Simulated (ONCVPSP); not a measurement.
# An ONCV potential for arsenic, from input to tests

Do these settings give a usable potential? It is generated, then checked for transferability, scattering, ghosts and hardness.

Program: ONCVPSP 4.0.1.1 (patched build). Reference atom: PBE, scalar-relativistic, spherical and spin-unpolarised. All values are calculated.

## (1) The design

The settings as typed:

| Item | Value |
| --- | --- |
| element | arsenic (As, Z = 33) |
| type | optimised norm-conserving Vanderbilt (ONCV) |
| frozen core | [Ne] |
| valence charge | 23 |
| reference configuration | 3s2 3p6 3d10 4s2 4p3 |
| partial waves | 3s+4s: rc 1.05 bohr, ncon 5, nbas 9, qcut 11.3 1/bohr, 2 projectors; 3p+4p: rc 1.25 bohr, ncon 4, nbas 7, qcut 11.5 1/bohr, 2 projectors; 3d: rc 1.05 bohr, ncon 5, nbas 10, qcut 17.3 1/bohr, local |
| local potential | the d channel |
| core correction | Teter function, fcfact 4.25, rcfact 1.05 |

The outer shells as boxes (Hund's rule for the drawing; the calculation is spin-unpolarised):

```
[Ne] core
3s [↑↓]
3p [↑↓][↑↓][↑↓]
3d [↑↓][↑↓][↑↓][↑↓][↑↓]
4s [↑↓]
4p [↑ ][↑ ][↑ ]
```

## (2) Generation

The input, As.dat:

```
# ATOM AND REFERENCE CONFIGURATION
# atsym  z   nc   nv     iexc    psfile
  As 33.00    3    5        4      upf
#
#   n    l    f
    1    0    2.00
    2    0    2.00
    2    1    6.00
    3    0    2.00
    3    1    6.00
    3    2   10.00
    4    0    2.00
    4    1    3.00
#
# PSEUDOPOTENTIAL AND OPTIMIZATION
# lmax
    2
#
#   l,   rc,      ep,       ncon, nbas, qcut
    0    1.05    0.00    5    9   11.30
    1    1.25    0.00    4    7   11.50
    2    1.05    0.00    5   10   17.30
#
# LOCAL POTENTIAL
# lloc, lpopt,  rc(5),   dvloc0
    2    5    1.05    0.00
#
# VANDERBILT-KLEINMAN-BYLANDER PROJECTORs
# l, nproj, debl
    0    2    0.30
    1    2    2.30
    2    0    1.20
#
# MODEL CORE CHARGE
# icmod, fcfact, rcfact
    3    4.25    1.05
#
# LOG DERIVATIVE ANALYSIS
# epsh1, epsh2, depsh
   -8.00    5.00    0.04
#
# OUTPUT GRID
# rlmax, drl
    6.00    0.01
#
# TEST CONFIGURATIONS
# ncnf
    4
# nvcnf
#   n    l    f
    5
    3    0    2.00
    3    1    6.00
    3    2   10.00
    4    0    2.00
    4    1    2.00
#
    5
    3    0    2.00
    3    1    6.00
    3    2   10.00
    4    0    2.00
    4    1    1.00
#
    5
    3    0    2.00
    3    1    6.00
    3    2   10.00
    4    0    2.00
    4    1    0.00
#
    5
    3    0    2.00
    3    1    6.00
    3    2    9.00
    4    0    2.00
    4    1    4.00
#
```

On the command line:

```sh
oncvpsp.x < As.dat > As.out
```

What the program wrote to As.out (without the consistency checks and plot data):

```text
ONCVPSP  (Optimized Norm-Conservinng Vanderbilt PSeudopotential)
scalar-relativistic version 4.0.1.1, modified

#   n    l    f        energy (Ha)
    1    0    2.00    -4.3068475E+02
    2    0    2.00    -5.4637418E+01
    2    1    6.00    -4.7908348E+01
    3    0    2.00    -6.9936029E+00
    3    1    6.00    -4.9125576E+00
    3    2   10.00    -1.4936966E+00
    4    0    2.00    -5.3265325E-01
    4    1    3.00    -1.9091332E-01

Reference configufation results
  iterations    23
  all-electron total energy (Ha)   -2.26080651D+03

Begin loop to  construct optimized pseudo wave functions
and semi-local pseudopoentials for all angular momenta

Calculating optimized projector #   1

 for l=   0

    Fraction of norm inside rc  0.962618
    Optimizing pswf for qcut=  11.28 a_B^-1,  ecut=  63.62 Ha
    Residual kinetic energy error=  8.85D-05 Ha

    Energy error per electron        Cutoff
         Ha          eV             Ha
         0.01000     0.27211       39.22
         0.00100     0.02721       51.92
         0.00010     0.00272       63.70
         0.00001     0.00027      194.78

Calculating optimized projector #   2

 for l=   0

    Fraction of norm inside rc  0.072044
    Optimizing pswf for qcut=  11.28 a_B^-1,  ecut=  63.62 Ha
    Residual kinetic energy error=  5.97D-05 Ha

    Energy error per electron        Cutoff
         Ha          eV             Ha
         0.01000     0.27211       28.05
         0.00100     0.02721       48.63
         0.00010     0.00272       61.00
         0.00001     0.00027      140.86

Calculating optimized projector #   1

 for l=   1

    Fraction of norm inside rc  0.980967
    Optimizing pswf for qcut=  11.49 a_B^-1,  ecut=  65.98 Ha
    Residual kinetic energy error=  2.35D-06 Ha

    Energy error per electron        Cutoff
         Ha          eV             Ha
         0.01000     0.27211       41.63
         0.00100     0.02721       50.36
         0.00010     0.00272       56.91
         0.00001     0.00027       62.52

Calculating optimized projector #   2

 for l=   1

    Fraction of norm inside rc  0.064454
    Optimizing pswf for qcut=  11.49 a_B^-1,  ecut=  65.98 Ha
    Residual kinetic energy error=  1.71D-06 Ha

    Energy error per electron        Cutoff
         Ha          eV             Ha
         0.01000     0.27211       33.08
         0.00100     0.02721       44.49
         0.00010     0.00272       53.65
         0.00001     0.00027       60.93

Calculating optimized projector #   1

 for l=   2

    Fraction of norm inside rc  0.869076
    Optimizing pswf for qcut=  17.32 a_B^-1,  ecut= 149.95 Ha
    Residual kinetic energy error=  6.19D-07 Ha

    Energy error per electron        Cutoff
         Ha          eV             Ha
         0.01000     0.27211       98.32
         0.00100     0.02721      114.46
         0.00010     0.00272      128.09
         0.00001     0.00027      138.41

Construct Vanderbilt / Kleinmman-Bylander projectors

B matrix Hermiticity error, ll=   0
   1   2    1.3128E-03

  Orthonormal projector coefficients  2.3510E+01 -2.2900E+01

B matrix Hermiticity error, ll=   1
   1   2    6.4143E-04

  Orthonormal projector coefficients  1.5940E+01 -4.0934E+00

Model core correction analysis
  based on d2Exc/dn_idn_j

d2excae - all-electron derivatives

   -4.789461D-02   -4.498544D-02   -3.667713D-02   -3.087581D-03
   -1.536763D-03
   -4.498557D-02   -4.389239D-02   -3.629966D-02   -3.513911D-03
   -1.737064D-03
   -3.667743D-02   -3.629983D-02   -3.593891D-02   -5.796840D-03
   -2.811461D-03
   -3.087456D-03   -3.513734D-03   -5.796507D-03   -3.124703D-02
   -2.436467D-02
   -1.536754D-03   -1.737038D-03   -2.811369D-03   -2.436428D-02
   -2.496708D-02

d2excps - pseudofunction derivatives with no core correction

   -5.657204D-02   -4.478770D-02   -3.976461D-02   -4.320342D-03
   -1.779214D-03
   -4.478878D-02   -4.338980D-02   -3.990836D-02   -3.515858D-03
   -1.744023D-03
   -3.976546D-02   -3.990844D-02   -3.811002D-02   -5.879661D-03
   -2.958772D-03
   -4.320220D-03   -3.515675D-03   -5.879331D-03   -3.134958D-02
   -2.437170D-02
   -1.779279D-03   -1.743994D-03   -2.958684D-03   -2.437131D-02
   -2.496814D-02

rms 2nd derivative error    2.268745E-03

rmatch, rhocmatch    0.2967  135.7417

Teter function model core charge with specified parameters

d2excps - pseudofunction derivatives with core correction

   -4.646060D-02   -4.327797D-02   -3.970340D-02   -3.286638D-03
   -1.662632D-03
   -4.327800D-02   -4.299320D-02   -3.983484D-02   -3.362970D-03
   -1.714370D-03
   -3.970349D-02   -3.983491D-02   -3.805490D-02   -5.875271D-03
   -2.954596D-03
   -3.286517D-03   -3.362783D-03   -5.874943D-03   -3.124382D-02
   -2.435983D-02
   -1.662623D-03   -1.714341D-03   -2.954510D-03   -2.435944D-02
   -2.496587D-02

rms 2nd derivative error    1.505909E-03

Pseudoatom total energy -326.612004

Diagnostic tests using Vanderbilt-Kleinman-Bylander pseudopotentials
  1 or more projectors used as specified by nproj input data

   l    rcore       rmatch      e in        delta e   norm test  slope test

   0   1.0546106   1.0866308  -6.9936029   0.0000301   0.9999802   0.9999502
   0   1.0546106   1.0866308  -0.5326533   0.0000188   1.0000804   1.0000650

   1   1.2543928   1.2924789  -4.9125576  -0.0000026   1.0003729   1.0003511
   1   1.2543928   1.2924789  -0.1909133   0.0000097   1.0000461   1.0000373

   2   1.0546106   1.0866308  -1.4936966  -0.0000129   0.9999904   1.0000233

 Testing for bound ghosts
   n   l    E NL Schr. Eq   E Basis Diag.   E Cutoff

       0                      -16.375960    315.48  WARNING - GHOST(-)
   1   0       -6.993573       -6.993570    315.48
   2   0       -0.532634       -0.408994    315.48

   2   1       -4.912560       -4.912477    143.00
   3   1       -0.190904       -0.076454    143.00

 Testing for highly-localized positive-energy ghosts
       l    <radius>/rc     E Basis Diag.   E Cutoff

Test configuration 0

   n   l     f        eae           eps        diff
   1   0  2.0000 -430.68474654
   2   0  2.0000  -54.63741766
   2   1  6.0000  -47.90834793
   3   0  2.0000   -6.99360286   -6.99357277    3.01D-05
   3   1  6.0000   -4.91255763   -4.91256023   -2.60D-06
   3   2 10.0000   -1.49369658   -1.49370948   -1.29D-05
   4   0  2.0000   -0.53265325   -0.53263447    1.88D-05
   4   1  3.0000   -0.19091332   -0.19090364    9.68D-06

    Total energies and differences
      AE_ref= -2.26080651D+03  AE_tst= -2.26080651D+03  dif=  0.00D+00
      PS_ref= -3.26612004D+02  PS_tst= -3.26612004D+02  dif= -3.81D-12
      PSP excitation error=  3.81D-12

Test configuration 1

   n   l     f        eae           eps        diff
   1   0  2.0000 -431.04793338
   2   0  2.0000  -54.99773572
   2   1  6.0000  -48.26903610
   3   0  2.0000   -7.35274464   -7.35278834   -4.37D-05
   3   1  6.0000   -5.27167127   -5.27169245   -2.12D-05
   3   2 10.0000   -1.85213267   -1.85222770   -9.50D-05
   4   0  2.0000   -0.85830378   -0.85828525    1.85D-05
   4   1  2.0000   -0.49022998   -0.49021472    1.53D-05

    Total energies and differences
      AE_ref= -2.26080651D+03  AE_tst= -2.26047028D+03  dif=  3.36D-01
      PS_ref= -3.26612004D+02  PS_tst= -3.26275739D+02  dif=  3.36D-01
      PSP excitation error= -3.61D-05

Test configuration 2

   n   l     f        eae           eps        diff
   1   0  2.0000 -431.48242963
   2   0  2.0000  -55.42607330
   2   1  6.0000  -48.69813149
   3   0  2.0000   -7.77848885   -7.77884548   -3.57D-04
   3   1  6.0000   -5.69728781   -5.69742483   -1.37D-04
   3   2 10.0000   -2.27619489   -2.27652209   -3.27D-04
   4   0  2.0000   -1.22918273   -1.22918057    2.16D-06
   4   1  1.0000   -0.83306953   -0.83305169    1.78D-05

    Total energies and differences
      AE_ref= -2.26080651D+03  AE_tst= -2.25981179D+03  dif=  9.95D-01
      PS_ref= -3.26612004D+02  PS_tst= -3.25617173D+02  dif=  9.95D-01
      PSP excitation error= -1.15D-04

Test configuration 3

   n   l     f        eae           eps        diff
   1   0  2.0000 -431.97662462
   2   0  2.0000  -55.91023323
   2   1  6.0000  -49.18349980
   3   0  2.0000   -8.25834629   -8.25935342   -1.01D-03
   3   1  6.0000   -6.17686237   -6.17727100   -4.09D-04
   3   2 10.0000   -2.75313011   -2.75390508   -7.75D-04
   4   0  2.0000   -1.63281311   -1.63285838   -4.53D-05

    Total energies and differences
      AE_ref= -2.26080651D+03  AE_tst= -2.25879371D+03  dif=  2.01D+00
      PS_ref= -3.26612004D+02  PS_tst= -3.24598957D+02  dif=  2.01D+00
      PSP excitation error= -2.49D-04

Test configuration 4

   n   l     f        eae           eps        diff
   1   0  2.0000 -431.15682175
   2   0  2.0000  -55.15990290
   2   1  6.0000  -48.42674907
   3   0  2.0000   -7.41225881   -7.42326332   -1.10D-02
   3   1  6.0000   -5.32234144   -5.32469827   -2.36D-03
   3   2  9.0000   -1.88608303   -1.88428892    1.79D-03
   4   0  2.0000   -0.61563689   -0.61606380   -4.27D-04
   4   1  4.0000   -0.23755799   -0.23758909   -3.11D-05

    Total energies and differences
      AE_ref= -2.26080651D+03  AE_tst= -2.25933293D+03  dif=  1.47D+00
      PS_ref= -3.26612004D+02  PS_tst= -3.25138606D+02  dif=  1.47D+00
      PSP excitation error=  1.79D-04
```

It took 3.2 s on 1 thread of Neoverse-V2, shared host.

Partial waves on a coarse radial grid (AE all-electron, PS pseudo):

```csv
r (bohr),3p AE,3p PS
0.062,-0.5559,0.0472
0.125,-0.7057,0.1839
0.188,-0.3064,0.3888
0.250,0.2502,0.6268
0.312,0.7427,0.8674
0.375,1.0964,1.0828
0.438,1.2973,1.2442
0.500,1.3733,1.3368
0.562,1.3631,1.3618
0.625,1.2953,1.3251
0.688,1.1939,1.2402
0.750,1.0787,1.1265
0.812,0.9592,0.9987
0.875,0.8408,0.8679
0.938,0.7298,0.7452
1.000,0.6299,0.6370
1.062,0.5404,0.5428
1.125,0.4601,0.4605
1.188,0.3901,0.3900
1.250,0.3304,0.3302
1.312,0.2790,0.2789
1.375,0.2344,0.2343
1.438,0.1965,0.1964
1.500,0.1648,0.1648
1.562,0.1381,0.1381
1.625,0.1152,0.1152
```

Densities times 4π (e/bohr³); a dash where the program caps the true core:

```csv
r (bohr),pseudo valence,true core,model core
0.062,32.86,–,508.7
0.188,74.63,–,174.4
0.312,141.7,100.3,15.97
0.438,150.5,7.187,0.05374
0.562,100.9,0.5018,0.005467
0.688,51.9,0.03321,0.0005347
0.812,24.83,0.0023,3.562e-05
0.938,12.03,0.0001541,5.905e-08
1.062,6.373,1.098e-05,0
1.188,3.734,7.64e-07,0
1.312,2.465,1e-07,0
1.438,1.777,0,0
1.562,1.37,0,0
```

## (3) The configuration tests of the same run

The tests as a table, with energies relative to 3s2 3p6 3d10 4s2 4p3.

```tsv
valence configuration	charge	ΔE all-electron (eV)	error AE − PS (meV)
3s2 3p6 3d10 4s2 4p2	+1	9.149	-1.0
3s2 3p6 3d10 4s2 4p1	+2	27.068	-3.1
3s2 3p6 3d10 4s2 4p0	+3	54.771	-6.8
3s2 3p6 3d9 4s2 4p4	0	40.098	+4.9
```

## (4) Scattering by logarithmic derivatives

Taken from the files of the generation run. The phase is arctan(r·R′/R) of the radial function R, unwrapped, with energies in Ha. A pole is an energy at which the radial function vanishes at the test radius. The pseudo phase is shifted by a multiple of π to meet the all-electron one at the reference energy. Levels narrower than the energy grid can be missing from the poles. The last column is the largest difference on the grid between −0.5 and +0.5 Ha.

| channel | radius (bohr) | reference (Ha) | poles AE | poles PS | window around the reference with phases within 0.05 rad (Ha) | largest difference near zero (rad) |
| --- | --- | --- | --- | --- | --- | --- |
| s | 1.07 | -0.53 | -6.25 | -6.25 | the whole range | 0.001 |
| p | 1.27 | -0.19 | -4.63 | -4.63 | the whole range | 0.000 |
| d | 1.07 | -1.49 | -0.46 | -0.41 | below 1.2 | 0.025 |

Phases (rad) along the scan:

```csv
E (Ha),d AE,d PS,s AE,s PS
-7.96,1.242,1.248,-0.097,-0.081
-7.24,1.215,1.224,-1.182,-1.181
-6.52,1.182,1.192,-1.510,-1.509
-5.80,1.137,1.149,-1.645,-1.644
-5.08,1.072,1.089,-1.727,-1.726
-4.36,0.971,0.993,-1.790,-1.789
-3.64,0.784,0.816,-1.848,-1.846
-2.92,0.352,0.399,-1.907,-1.906
-2.20,-0.553,-0.532,-1.976,-1.975
-1.48,-1.216,-1.216,-2.062,-2.061
-0.76,-1.498,-1.491,-2.177,-2.176
-0.04,-1.653,-1.635,-2.342,-2.341
0.68,-1.768,-1.734,-2.590,-2.588
1.40,-1.876,-1.819,-2.953,-2.944
2.12,-2.000,-1.904,-3.388,-3.370
2.84,-2.169,-2.002,-3.766,-3.743
3.56,-2.428,-2.128,-4.028,-4.004
4.28,-2.846,-2.306,-4.200,-4.177
5.00,-3.388,-2.573,-4.317,-4.295
```

## (5) Plane-wave cutoff and ghosts

Read off the output, the cutoffs (Ha) at which the residual kinetic energy of the hardest occupied pseudo-wave falls to 1 and 0.1 mHa per electron: 114 Ha and 128 Ha.

The program's own ghost test: GHOST(-) flagged for s at -445.6 eV; no localised positive-energy state flagged.

Cutoff (Ha) at which the first wave of each channel reaches a given error (Ha per electron):

```csv
error,s,p,d
1.0e-02,39.2,41.6,98.3
3.2e-03,46.4,46.3,107.0
1.0e-03,51.9,50.4,114.5
3.2e-04,57.3,53.9,121.9
1.0e-04,63.7,56.9,128.1
3.2e-05,128.0,59.8,133.3
1.0e-05,194.8,62.5,138.4
```

## (6) Summary of results

| quantity | value |
| --- | --- |
| cutoffs for 1 and 0.1 mHa per electron, occupied waves | 114 Ha and 128 Ha |
| bound ghosts | s at -445.61 eV |
| GHOST(+) flags | none at low energy |
| largest test error (AE − PS) | -6.8 meV, for 3s2 3p6 3d10 4s2 4p0 |
| largest phase difference near zero energy, channels read | 0.025 rad |
| rms error of d²Exc/dn², without and with the model core | 2.27 and 1.51 mHa |

What this shows: A bound ghost (s) makes it unfit for use: electrons can fall into a state that the atom doesn't have. The worst unpolarised test, 3s2 3p6 3d10 4s2 4p0, is off by 6.8 meV on 54.8 eV; by total energies transferability rates as good. Atomic tests can pass in spite of a ghost, since they solve only for the levels asked. It counts as very hard, with 114 Ha needed at the looser tolerance. At the looser tolerance the 3d wave is the slowest; 3s needs 52 Ha. Near zero energy the phases of the channels with partial waves agree within 0.025 rad. These are tests on the free atom; a crystal test is still owed.
